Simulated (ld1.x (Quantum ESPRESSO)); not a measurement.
# Boron: generating and testing an ultrasoft potential

Do these settings give a usable potential? It is generated, then checked for transferability, scattering, ghosts and hardness.

Method: ld1.x (Quantum ESPRESSO) 7.5, PBE, scalar-relativistic.

## Step 1: The atom and the settings

Typed settings, in words:

* element: boron (B, Z = 5)
* type: ultrasoft
* frozen core: [He]
* valence charge: 3
* reference configuration: 2s2 2p1
* partial waves: 2s (bound): rcut 1.35, rcutus 1.45 bohr; 2s channel at 1.15 Ry: rcut 1.35, rcutus 1.45 bohr; 2p (bound): rcut 1.90, rcutus 2.50 bohr; 2p channel at 0.8 Ry: rcut 1.90, rcutus 2.50 bohr; 3d channel at 0.2 Ry: rcut 1.90, rcutus 2.40 bohr; 3d channel at 1.4 Ry: rcut 1.90, rcutus 2.40 bohr
* local potential: all-electron potential smoothed inside 1.30 bohr (lloc = -1)
* core correction: not asked for
* augmentation charge: PSQ, inside the norm-conserving radii

## Step 2: The generation run

B.in reads:

```
 &input
   title='B', zed=5., rel=1, dft='PBE', iswitch=3,
   config='[He] 2s2 2p1 3d-2',
   nld=3, rlderiv=2.70, eminld=-3.0, emaxld=5.0, deld=0.02
 /
 &inputp
   pseudotype=3, tm=.true., lloc=-1, rcloc=1.30,
   nlcc=.false.,
   which_augfun='PSQ', rmatch_augfun_nc=.true.,
   file_pseudopw='B.UPF', file_wfcaegen='ae.wfc', file_wfcncgen='nc.wfc', file_beta='beta', file_chi='chi', file_wfcusgen='us.wfc'
 /
6
2S  1  0   2.00   0.00  1.35  1.45  0.0
2S  1  0   0.00   1.15  1.35  1.45  0.0
2P  2  1   1.00   0.00  1.90  2.50  0.0
2P  2  1   0.00   0.80  1.90  2.50  0.0
3D  3  2  -2.00   0.20  1.90  2.40  0.0
3D  3  2  -2.00   1.40  1.90  2.40  0.0
 &test
   configts(1)='2s2 2p1'
 /
```

Command:

```
$ ld1.x < B.in > B.out
```

What the program wrote to B.out (without the banner and most projector matrices):

```text
     Program LD1 v.7.5
     --------------------------- All-electron run ----------------------------

     B
     scalar relativistic calculation

     atomic number is  5.00
     dft =PBE   lsd =0 sic =0 latt =0  beta=0.20 tr2=1.0E-14
     Exchange-correlation= PBE
                           (   1   4   3   4   0   0   0)
     mesh =1059 r(mesh) = 101.04461 a.u. xmin = -7.00 dx = 0.01250
     1 Ry =  13.60569312 eV, c = 137.03599908

     n l     nl                  e(Ry)          e(Ha)          e(eV)
     1 0     1S 1( 2.00)       -13.2731        -6.6366      -180.5900
     2 0     2S 1( 2.00)        -0.6941        -0.3470        -9.4431
     2 1     2P 1( 1.00)        -0.2651        -0.1326        -3.6070

     final scf error:  5.0E-15 reached in  32 iterations

     Etot =     -49.206684 Ry,     -24.603342 Ha,    -669.491037 eV

     Ekin =      49.037301 Ry,      24.518651 Ha,     667.186471 eV
     Encl =    -113.771076 Ry,     -56.885538 Ha,   -1547.934352 eV
     Eh   =      23.125741 Ry,      11.562870 Ha,     314.641731 eV
     Exc  =      -7.598649 Ry,      -3.799325 Ha,    -103.384887 eV

     normalization and overlap integrals

     s(1S/1S) =  1.000000  <r> =   0.3294  <r2> =    0.1474  r(max) =   0.2103
     s(2S/2S) =  1.000000  <r> =   1.9516  <r2> =    4.5978  r(max) =   1.5152
     s(2P/2P) =  1.000000  <r> =   2.3015  <r2> =    6.8902  r(max) =   1.5731

     ------------------------ End of All-electron run ------------------------

     --------------------- Generating US pseudopotential ---------------------

      Generating local potential from pseudized AE potential:
      Matching radius rcloc =   1.3000

      Local pseudo, rcloc= 1.304 Estimated cut-off energy=    13.84 Ry
      Wfc-us  2S rcutus= 1.441  Estimated cut-off energy=    21.13 Ry
      Wfc-us  2S rcutus= 1.441  Estimated cut-off energy=    24.78 Ry
      Wfc-us  2P rcutus= 2.498  Estimated cut-off energy=    12.50 Ry
      Wfc-us  2P rcutus= 2.498  Estimated cut-off energy=    23.26 Ry
      Wfc-us  3D rcutus= 2.376  Estimated cut-off energy=    18.23 Ry
      Wfc-us  3D rcutus= 2.376  Estimated cut-off energy=    19.71 Ry

     Q pseudized with Bessel functions
     Expected ecutrho=     153.9351 due to l1=  0   l2=  2

     ------------------- End of pseudopotential generation -------------------

     [... the all-electron block is printed once more ...]


     Computing logarithmic derivative in   2.70968
     Computing logarithmic derivative in   2.70968
     Computing the partial wave expansion
     R is outside the sphere for l=    0 j= 0.00
     R is outside the sphere for l=    0 j= 0.00
     R is outside the sphere for l=    1 j= 0.00
     R is outside the sphere for l=    1 j= 0.00
     R is outside the sphere for l=    2 j= 0.00
     R is outside the sphere for l=    2 j= 0.00

     ---------------------- Testing the pseudopotential ----------------------

     B
     scalar relativistic calculation

     atomic number is  5.00   valence charge is  3.00
     dft =PBE   lsd =0 sic =0 latt =0  beta=0.20 tr2=1.0E-14
     mesh =1059 r(mesh) = 101.04461 xmin = -7.00 dx = 0.01250

     n l     nl             e AE (Ry)        e PS (Ry)    De AE-PS (Ry)
     1 0     2S   1( 2.00)       -0.69405       -0.69406        0.00000
     2 1     2P   1( 1.00)       -0.26511       -0.26511        0.00000

     eps = 1.9E-15  iter =  3

     Etot =     -49.206684 Ry,     -24.603342 Ha,    -669.491037 eV
     Etotps =    -5.179113 Ry,      -2.589556 Ha,     -70.465417 eV

     Ekin =       2.024512 Ry,       1.012256 Ha,      27.544895 eV
     Encl =     -10.768401 Ry,      -5.384200 Ha,    -146.511554 eV
     Ehrt =       3.990036 Ry,       1.995018 Ha,      54.287205 eV
     Ecxc =      -1.601408 Ry,      -0.800704 Ha,     -21.788264 eV
     Epseu=       1.176147 Ry,       0.588074 Ha,      16.002301 eV

     ---------------------- End of pseudopotential test ----------------------
```

Wall time 2.4 s (1 thread of Intel Xeon Platinum 8488C, shared host). This counts the later configuration tests of the new file too.

All-electron and pseudo partial waves u(r) = r·R(r), from the program's wave files:

| r (bohr) | 2s AE | 2s PS | 2p AE | 2p PS |
| --- | --- | --- | --- | --- |
| 0.125 | -0.2927 | 0.0869 | 0.0401 | 0.0089 |
| 0.250 | -0.2677 | 0.1731 | 0.1222 | 0.0351 |
| 0.375 | -0.1219 | 0.2581 | 0.2145 | 0.0768 |
| 0.500 | 0.0565 | 0.3409 | 0.3029 | 0.1312 |
| 0.625 | 0.2281 | 0.4202 | 0.3812 | 0.1950 |
| 0.750 | 0.3764 | 0.4945 | 0.4473 | 0.2639 |
| 0.875 | 0.4972 | 0.5620 | 0.5021 | 0.3341 |
| 1.000 | 0.5908 | 0.6208 | 0.5465 | 0.4014 |
| 1.125 | 0.6585 | 0.6691 | 0.5802 | 0.4625 |
| 1.250 | 0.7030 | 0.7053 | 0.6040 | 0.5146 |
| 1.375 | 0.7279 | 0.7280 | 0.6189 | 0.5559 |
| 1.500 | 0.7365 | 0.7365 | 0.6261 | 0.5855 |
| 1.625 | 0.7323 | 0.7323 | 0.6268 | 0.6035 |
| 1.750 | 0.7179 | 0.7179 | 0.6222 | 0.6108 |
| 1.875 | 0.6961 | 0.6961 | 0.6133 | 0.6090 |
| 2.000 | 0.6687 | 0.6687 | 0.6008 | 0.6000 |
| 2.125 | 0.6375 | 0.6375 | 0.5856 | 0.5860 |
| 2.250 | 0.6040 | 0.6040 | 0.5684 | 0.5687 |
| 2.375 | 0.5691 | 0.5691 | 0.5497 | 0.5497 |
| 2.500 | 0.5338 | 0.5338 | 0.5299 | 0.5299 |
| 2.625 | 0.4988 | 0.4988 | 0.5094 | 0.5094 |
| 2.750 | 0.4644 | 0.4644 | 0.4886 | 0.4886 |
| 2.875 | 0.4312 | 0.4312 | 0.4677 | 0.4677 |
| 3.000 | 0.3994 | 0.3994 | 0.4469 | 0.4469 |
| 3.125 | 0.3691 | 0.3691 | 0.4265 | 0.4265 |
| 3.250 | 0.3404 | 0.3404 | 0.4064 | 0.4064 |

## Step 3: Transferability test

B.test.in reads:

```
 &input
   title='B', zed=5., rel=1, dft='PBE', iswitch=2,
   config='[He] 2s2 2p1 3d-2'
 /
 &test
   file_pseudo='B.UPF', nconf=8,
   configts(1)='2s2 2p1',
   configts(2)='2s2 2p0',
   configts(3)='2s1 2p0',
   configts(4)='2s2 2p0.5',
   configts(5)='2s2 2p1.3',
   configts(6)='2s1 2p2',
   configts(7)='2s1 2p1',
   configts(8)='2s0 2p3'
 /
```

Command:

```
$ ld1.x < B.test.in > B.test.out
```

B.test.out, the pseudopotential blocks:

```text
     ---------------------- Testing the pseudopotential ----------------------

     B
     scalar relativistic calculation

     atomic number is  5.00   valence charge is  3.00
     dft =PBE   lsd =0 sic =0 latt =0  beta=0.20 tr2=1.0E-14
     mesh =1059 r(mesh) = 101.04461 xmin = -7.00 dx = 0.01250

     n l     nl             e AE (Ry)        e PS (Ry)    De AE-PS (Ry)
     1 0     2S   1( 2.00)       -0.69405       -0.69406        0.00000
     2 1     2P   1( 1.00)       -0.26511       -0.26511        0.00000

     eps = 1.9E-15  iter =  3

     Etot =     -49.206684 Ry,     -24.603342 Ha,    -669.491037 eV
     Etotps =    -5.179113 Ry,      -2.589556 Ha,     -70.465417 eV

     Ekin =       2.024512 Ry,       1.012256 Ha,      27.544895 eV
     Encl =     -10.768401 Ry,      -5.384200 Ha,    -146.511554 eV
     Ehrt =       3.990036 Ry,       1.995018 Ha,      54.287205 eV
     Ecxc =      -1.601408 Ry,      -0.800704 Ha,     -21.788264 eV
     Epseu=       1.176147 Ry,       0.588074 Ha,      16.002301 eV

     ---------------------- End of pseudopotential test ----------------------

     ---------------------- Testing the pseudopotential ----------------------

     B
     [...]
     n l     nl             e AE (Ry)        e PS (Ry)    De AE-PS (Ry)
     1 0     2S   1( 2.00)       -1.43403       -1.43117       -0.00286
     2 1     2P   1( 0.00)       -0.98227       -0.97689       -0.00538  !

     eps = 4.8E-15  iter =  9

     Etot =     -48.602552 Ry,     -24.301276 Ha,    -661.271412 eV
     Etotps =    -4.576674 Ry,      -2.288337 Ha,     -62.268823 eV
     dEtot_ae =       0.604131 Ry
     dEtot_ps =       0.602439 Ry,   Delta E=       0.001693 Ry

     [...]
     ---------------------- End of pseudopotential test ----------------------

     ---------------------- Testing the pseudopotential ----------------------

     B
     [...]
     n l     nl             e AE (Ry)        e PS (Ry)    De AE-PS (Ry)
     1 0     2S   1( 1.00)       -2.31339       -2.30361       -0.00979  !
     2 1     2P   1( 0.00)       -1.87356       -1.85181       -0.02175  !

     eps = 4.6E-15  iter = 18

     Etot =     -46.734041 Ry,     -23.367020 Ha,    -635.849014 eV
     Etotps =    -2.713618 Ry,      -1.356809 Ha,     -36.920648 eV
     dEtot_ae =       2.472643 Ry
     dEtot_ps =       2.465495 Ry,   Delta E=       0.007148 Ry

     [...]
     ---------------------- End of pseudopotential test ----------------------

     ---------------------- Testing the pseudopotential ----------------------

     B
     [...]
     n l     nl             e AE (Ry)        e PS (Ry)    De AE-PS (Ry)
     1 0     2S   1( 2.00)       -1.03851       -1.03789       -0.00063
     2 1     2P   1( 0.50)       -0.59442       -0.59317       -0.00125

     eps = 9.3E-16  iter =  9

     Etot =     -48.994466 Ry,     -24.497233 Ha,    -666.603665 eV
     Etotps =    -4.967131 Ry,      -2.483566 Ha,     -67.581266 eV
     dEtot_ae =       0.212218 Ry
     dEtot_ps =       0.211981 Ry,   Delta E=       0.000237 Ry

     [...]
     ---------------------- End of pseudopotential test ----------------------

     ---------------------- Testing the pseudopotential ----------------------

     B
     [...]
     n l     nl             e AE (Ry)        e PS (Ry)    De AE-PS (Ry)
     1 0     2S   1( 2.00)       -0.51890       -0.51895        0.00005
     2 1     2P   1( 1.30)       -0.10161       -0.10175        0.00015

     eps = 2.4E-15  iter = 12

     Etot =     -49.260950 Ry,     -24.630475 Ha,    -670.229364 eV
     Etotps =    -5.233410 Ry,      -2.616705 Ha,     -71.204174 eV
     dEtot_ae =      -0.054266 Ry
     dEtot_ps =      -0.054298 Ry,   Delta E=       0.000032 Ry

     [...]
     ---------------------- End of pseudopotential test ----------------------

     ---------------------- Testing the pseudopotential ----------------------

     B
     [...]
     n l     nl             e AE (Ry)        e PS (Ry)    De AE-PS (Ry)
     1 0     2S   1( 1.00)       -0.72916       -0.72975        0.00059
     2 1     2P   1( 2.00)       -0.29827       -0.29869        0.00042

     eps = 5.2E-15  iter =  8

     Etot =     -48.776654 Ry,     -24.388327 Ha,    -663.640181 eV
     Etotps =    -4.749009 Ry,      -2.374504 Ha,     -64.613553 eV
     dEtot_ae =       0.430030 Ry
     dEtot_ps =       0.430104 Ry,   Delta E=      -0.000074 Ry

     [...]
     ---------------------- End of pseudopotential test ----------------------

     ---------------------- Testing the pseudopotential ----------------------

     B
     [...]
     n l     nl             e AE (Ry)        e PS (Ry)    De AE-PS (Ry)
     1 0     2S   1( 1.00)       -1.43999       -1.44065        0.00066
     2 1     2P   1( 1.00)       -0.98910       -0.98816       -0.00094

     eps = 6.3E-15  iter =  9

     Etot =     -48.151191 Ry,     -24.075596 Ha,    -655.130331 eV
     Etotps =    -4.123373 Ry,      -2.061686 Ha,     -56.101345 eV
     dEtot_ae =       1.055492 Ry
     dEtot_ps =       1.055740 Ry,   Delta E=      -0.000247 Ry

     [...]
     ---------------------- End of pseudopotential test ----------------------

     ---------------------- Testing the pseudopotential ----------------------

     B
     [...]
     n l     nl             e AE (Ry)        e PS (Ry)    De AE-PS (Ry)
     1 0     2S   1( 0.00)       -0.75829       -0.75921        0.00092
     2 1     2P   1( 3.00)       -0.32646       -0.32706        0.00060

     eps = 7.0E-15  iter = 14

     Etot =     -48.345216 Ry,     -24.172608 Ha,    -657.770176 eV
     Etotps =    -4.317322 Ry,      -2.158661 Ha,     -58.740156 eV
     dEtot_ae =       0.861467 Ry
     dEtot_ps =       0.861791 Ry,   Delta E=      -0.000323 Ry

     [...]
     ---------------------- End of pseudopotential test ----------------------
```

Excitation and ionisation energies from 2s2 2p1, with the error of the potential.

| valence configuration | charge | ΔE all-electron (eV) | error AE − PS (meV) |
| --- | --- | --- | --- |
| 2s2 2p0 | +1 | 8.220 | +23 |
| 2s1 2p0 | +2 | 33.642 | +97 |
| 2s2 2p0.5 | +0.5 | 2.887 | +3.2 |
| 2s2 2p1.3 | -0.3 | -0.738 | +0.4 |
| 2s1 2p2 | 0 | 5.851 | -1.0 |
| 2s1 2p1 | +1 | 14.361 | -3.4 |
| 2s0 2p3 | 0 | 11.721 | -4.4 |

## Step 4: Logarithmic derivatives

Taken from the files of the generation run. The phase is arctan(r·u′/u) with u = r·R, unwrapped, with energies in Ry. A pole is an energy at which the radial function vanishes at the test radius. The pseudo phase is shifted by a multiple of π to meet the all-electron one at the reference energy. Levels narrower than the energy grid can be missing from the poles. Left out: d, where the overlap operator is not positive , so their phases aren't trusted. The last column is the largest difference on the grid between −1 and +1 Ry.

```tsv
channel	radius (bohr)	reference (Ry)	poles AE	poles PS	window around the reference with phases within 0.05 rad (Ry)	largest difference near zero (rad)
s	2.71	-0.69	-0.18	-0.18	the whole range	0.000
p	2.71	-0.27	0.28, 4.64	0.28, 3.09	below 1.7	0.002
```

Phases (rad) along the scan:

| E (Ry) | p AE | p PS | s AE | s PS |
| --- | --- | --- | --- | --- |
| -3.00 | 1.345 | 1.344 | 1.326 | 1.326 |
| -2.52 | 1.321 | 1.319 | 1.292 | 1.292 |
| -2.04 | 1.286 | 1.284 | 1.236 | 1.236 |
| -1.56 | 1.229 | 1.227 | 1.118 | 1.118 |
| -1.08 | 1.112 | 1.110 | 0.637 | 0.637 |
| -0.60 | 0.670 | 0.668 | -1.209 | -1.209 |
| -0.12 | -1.169 | -1.169 | -1.593 | -1.593 |
| 0.36 | -1.608 | -1.609 | -1.730 | -1.730 |
| 0.84 | -1.776 | -1.776 | -1.847 | -1.847 |
| 1.32 | -1.957 | -1.963 | -2.021 | -2.021 |
| 1.80 | -2.374 | -2.488 | -2.439 | -2.439 |
| 2.28 | -3.594 | -4.064 | -3.541 | -3.541 |
| 2.76 | -4.293 | -4.569 | -4.232 | -4.232 |
| 3.24 | -4.506 | -4.766 | -4.461 | -4.462 |
| 3.72 | -4.606 | -4.958 | -4.568 | -4.569 |
| 4.20 | -4.669 | -5.387 | -4.633 | -4.633 |
| 4.68 | -4.716 | -6.715 | -4.678 | -4.679 |

## Step 5: Plane-wave convergence, by spherical Bessel functions

This step uses the generator's waves and projectors in a separate script. Basis: spherical Bessel functions vanishing at 20 bohr, q² up to the cutoff; potential fixed at the reference.

No cutoffs are read. The overlap operator is not positive in d (lowest eigenvalue -4.020), so the test is not defined there. The ghost test is not conclusive.

## Step 6: What came out

| quantity | value |
| --- | --- |
| cutoffs | not determined |
| bound ghosts | not determined |
| largest test error (AE − PS) | +97 meV, for 2s1 2p0 |
| largest phase difference near zero energy, channels read | 0.002 rad |
| lowest eigenvalue of the overlap (Bessel basis) | -4.020 (d) |
| density cutoff estimated by the generator | 154 Ry |

The overlap operator is not positive definite in d, so a plane-wave run would break down once the basis is large enough. The worst unpolarised test, 2s1 2p0, is off by 97 meV on 33.6 eV; by total energies transferability rates as fair. No cutoffs are read. Ghosts could not be judged. Near zero energy the phases of the channels with partial waves that could be evaluated agree within 0.002 rad. All of this concerns the isolated atom, not yet a solid.
